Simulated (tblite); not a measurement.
**GFN2-xTB (ALPB dioxane) run of CH3BF2Te (SMILES B[Te]C(F)F)**

What is the vertical ionisation energy of CH3BF2Te at GFN2-xTB (ALPB dioxane)? The job is set up through a Python script.

The results are computed with tblite 0.8.0.

4 further runs of the same task are left out: 4 set aside as unsound or not needed.

## Step 1: Starting point

The species is CH3BF2Te (8 atoms), meant as a singlet with charge 0. As SMILES, `B[Te]C(F)F`. The shape comes from a force field and isn't a relaxed structure. This is one conformer, not always the lowest.

Bond lengths: B1–Te2 2.163 Å, Te2–C3 2.145 Å, C3–F4 1.278 Å, C3–F5 1.402 Å, B1–H6 1.229 Å, B1–H7 1.194 Å, C3–H8 1.141 Å. Angles: B1–Te2–C3 89.7°, Te2–C3–F4 111.7°, Te2–C3–F5 109.8°, F4–C3–F5 110.1°, Te2–B1–H6 120.9°, Te2–B1–H7 122.2°, Te2–C3–H8 107.2°, F4–C3–H8 111.7°, F5–C3–H8 106.1°, H6–B1–H7 116.8°.

## Step 2: The energy at GFN2-xTB (ALPB dioxane)

File script.py:

```python
# GFN2-xTB single point
import json
import numpy as np
from tblite.interface import Calculator

symbols = ["B", "Te", "C", "F", "F", "H", "H", "H"]
numbers = np.array([5, 52, 6, 9, 9, 1, 1, 1])
positions = np.array([  # bohr
    [-1.163315, 2.848006, -0.839794],
    [0.869841, 1.469640, 2.426975],
    [0.952800, -2.236302, 0.785937],
    [-1.271975, -3.116158, 0.452589],
    [2.261057, -2.168650, -1.516316],
    [-3.484466, 2.860100, -0.882313],
    [-0.108281, 3.723516, -2.632577],
    [2.118383, -3.487868, 2.099864],
])

calculator = Calculator("GFN2-xTB", numbers, positions, charge=0, uhf=0)
calculator.add("alpb-solvation", "dioxane")
res = calculator.singlepoint()

print(f"Energy: {res.get('energy') * 2625.4996:.8f} kJ/mol")
eps = np.atleast_2d(res.get("orbital-energies")) * 27.211386
occ = np.atleast_2d(res.get("orbital-occupations"))
filled = occ.sum(axis=0) if eps.shape[0] == 1 else occ[0]
homo = np.nonzero(filled > 0.5)[0].max()
print(f"HOMO {eps[0, homo]:.4f} eV")
if homo + 1 < eps.shape[1]:
    print(f"LUMO {eps[0, homo + 1]:.4f} eV, gap {eps[0, homo + 1] - eps[0, homo]:.4f} eV")
mu = res.get("dipole") * 2.541746
print(f"Dipole moment: {np.linalg.norm(mu):.4f} D, components " + " ".join(f"{c:.4f}" for c in mu))
q = res.get("charges")
print("Charges:", " ".join(f"{s}{i + 1}={c:+.4f}" for i, (s, c) in enumerate(zip(symbols, q))))
out = {k: np.asarray(res.get(k)).tolist() for k in ("energy", "gradient", "charges", "dipole", "orbital-energies", "orbital-occupations")}
out.update(symbols=symbols, positions=(positions * 0.529177210903).tolist())
json.dump(out, open("results.json", "w"))
```

Launch:

```
python script.py
```

Standard output:

```text
------------------------------------------------------------
  cycle        total energy    energy error   density error
------------------------------------------------------------
      1     -17.27628325040  -1.7333975E+01   4.4602292E-01
      2     -15.35389852945   1.9223847E+00   5.6653466E-01
      3     -16.73847268343  -1.3845742E+00   3.7879342E-01
      4     -17.27840191098  -5.3992923E-01   2.9819845E-01
      5     -17.10649128869   1.7191062E-01   1.7150206E-01
      6     -17.37695685826  -2.7046557E-01   2.0238319E-01
      7     -17.37295647179   4.0003865E-03   1.8219716E-01
      8     -17.39297262320  -2.0016151E-02   1.5549705E-01
      9     -17.39971940145  -6.7467783E-03   1.4364778E-01
     10     -17.41070729991  -1.0987898E-02   1.0905640E-01
     11     -17.41533118779  -4.6238879E-03   9.0444288E-02
     12     -17.42277525702  -7.4440692E-03   4.8737597E-02
     13     -17.42569748330  -2.9222263E-03   2.1633438E-02
     14     -17.42598581118  -2.8832788E-04   1.6281977E-02
     15     -17.42626649294  -2.8068177E-04   3.9520626E-03
     16     -17.42627853934  -1.2046400E-05   2.4638709E-03
     17     -17.42628581758  -7.2782360E-06   4.3201543E-04
     18     -17.42628606696  -2.4937569E-07   2.9812606E-05
     19     -17.42628606023   6.7284702E-09   7.0215521E-05
     20     -17.42628606775  -7.5201108E-09   8.1988719E-06
------------------------------------------------------------

 total:                                   0.005 sec
Energy: -45752.70710035 kJ/mol
HOMO -10.2101 eV
LUMO -8.5985 eV, gap 1.6116 eV
Dipole moment: 1.2031 D, components -0.4338 0.9031 0.6661
Charges: B1=+0.2928 Te2=+0.0064 C3=+0.2603 F4=-0.1880 F5=-0.2639 H6=-0.0865 H7=-0.0774 H8=+0.0564
```

It took 0.14 s on 1 thread of Arm Neoverse V1, shared host.

## Step 3: The doublet cation at the same level

File run.py:

```python
import json
import numpy as np
from tblite.interface import Calculator

symbols = ["B", "Te", "C", "F", "F", "H", "H", "H"]
numbers = np.array([5, 52, 6, 9, 9, 1, 1, 1])
positions = np.array([  # bohr
    [-1.163315, 2.848006, -0.839794],
    [0.869841, 1.469640, 2.426975],
    [0.952800, -2.236302, 0.785937],
    [-1.271975, -3.116158, 0.452589],
    [2.261057, -2.168650, -1.516316],
    [-3.484466, 2.860100, -0.882313],
    [-0.108281, 3.723516, -2.632577],
    [2.118383, -3.487868, 2.099864],
])

xtb = Calculator("GFN2-xTB", numbers, positions, charge=1, uhf=1)
xtb.add("alpb-solvation", "dioxane")
wfn = xtb.singlepoint()

print(f"total energy: {wfn.get('energy'):.8f} Eh")
eps = np.atleast_2d(wfn.get("orbital-energies")) * 27.211386
occ = np.atleast_2d(wfn.get("orbital-occupations"))
filled = occ.sum(axis=0) if eps.shape[0] == 1 else occ[0]
homo = np.nonzero(filled > 0.5)[0].max()
print(f"HOMO {eps[0, homo]:.4f} eV")
if homo + 1 < eps.shape[1]:
    print(f"LUMO {eps[0, homo + 1]:.4f} eV, gap {eps[0, homo + 1] - eps[0, homo]:.4f} eV")
mu = wfn.get("dipole") * 2.541746
print(f"|mu|: {np.linalg.norm(mu):.4f} D, components " + " ".join(f"{c:.4f}" for c in mu))
q = wfn.get("charges")
print("Charges:", " ".join(f"{s}{i + 1}={c:+.4f}" for i, (s, c) in enumerate(zip(symbols, q))))
out = {k: np.asarray(wfn.get(k)).tolist() for k in ("energy", "gradient", "charges", "dipole", "orbital-energies", "orbital-occupations")}
out.update(symbols=symbols, positions=(positions * 0.529177210903).tolist())
json.dump(out, open("results.json", "w"))
```

Launch:

```
python run.py
```

Standard output:

```text
------------------------------------------------------------
  cycle        total energy    energy error   density error
------------------------------------------------------------
      1     -16.85879830092  -1.6916490E+01   4.1940705E-01
      2     -16.71704294491   1.4175536E-01   2.3520740E-01
      3     -13.11938289851   3.5976600E+00   5.2424770E-01
      4     -16.93679892817  -3.8174160E+00   1.7742594E-01
      5     -16.94319921025  -6.4002821E-03   9.4528317E-02
      6     -16.96798325369  -2.4784043E-02   7.6860539E-02
      7     -16.95918427566   8.7989780E-03   5.1296264E-02
      8     -16.97272473880  -1.3540463E-02   3.0365252E-02
      9     -16.97222425033   5.0048847E-04   2.4688532E-02
     10     -16.97239245611  -1.6820578E-04   2.1760086E-02
     11     -16.97296311813  -5.7066203E-04   1.6530601E-03
     12     -16.97296308794   3.0194254E-08   9.1339193E-04
     13     -16.97296522795  -2.1400130E-06   3.5617694E-04
     14     -16.97296553454  -3.0658616E-07   8.8124070E-05
     15     -16.97296554045  -5.9096550E-09   1.9453523E-05
------------------------------------------------------------

 total:                                   0.004 sec
total energy: -16.97296554 Eh
HOMO -14.3298 eV
LUMO -12.3878 eV, gap 1.9420 eV
|mu|: 4.8539 D, components 0.1698 3.6126 3.2373
Charges: B1=+0.2972 Te2=+0.2309 C3=+0.3020 F4=-0.1061 F5=-0.1771 H6=+0.1366 H7=+0.1354 H8=+0.1811
```

Wall time 0.14 s (1 thread of Arm Neoverse V1, shared host).

## Step 4: What came out

Level: GFN2-xTB (ALPB dioxane).

```
                                             quantity         value
                       singlet CH3BF2Te: total energy  -17.42629 Eh
                      singlet CH3BF2Te: dipole moment        1.20 D
                        singlet CH3BF2Te: HOMO energy     -10.21 eV
                        singlet CH3BF2Te: LUMO energy      -8.60 eV
                      singlet CH3BF2Te: HOMO–LUMO gap       1.61 eV
           singlet CH3BF2Te: largest force on an atom    3.673 eV/Å
                         doublet cation: total energy  -16.97297 Eh
doublet cation: HOMO energy (as the program lists it)     -14.33 eV
doublet cation: LUMO energy (as the program lists it)     -12.39 eV
             doublet cation: largest force on an atom    3.450 eV/Å
   vertical ionisation energy (to the doublet cation)     12.335 eV
```

Removing an electron at fixed nuclei costs 12.34 eV (1190 kJ/mol). The largest force (singlet CH3BF2Te) is 3.67 eV/Å: the shape isn't a stationary point for this species at this level. The continuum is in equilibrium with both charges, so this lies below a true vertical value in solution, where the slow polarisation stays frozen. xTB total energies overstate such differences by several eV unless an empirical shift is taken off; none is applied here. Mulliken charges (singlet CH3BF2Te) run from -0.26 on F5 to +0.29 on B1. Mulliken charges (doublet cation) run from -0.18 on F5 to +0.30 on C3.
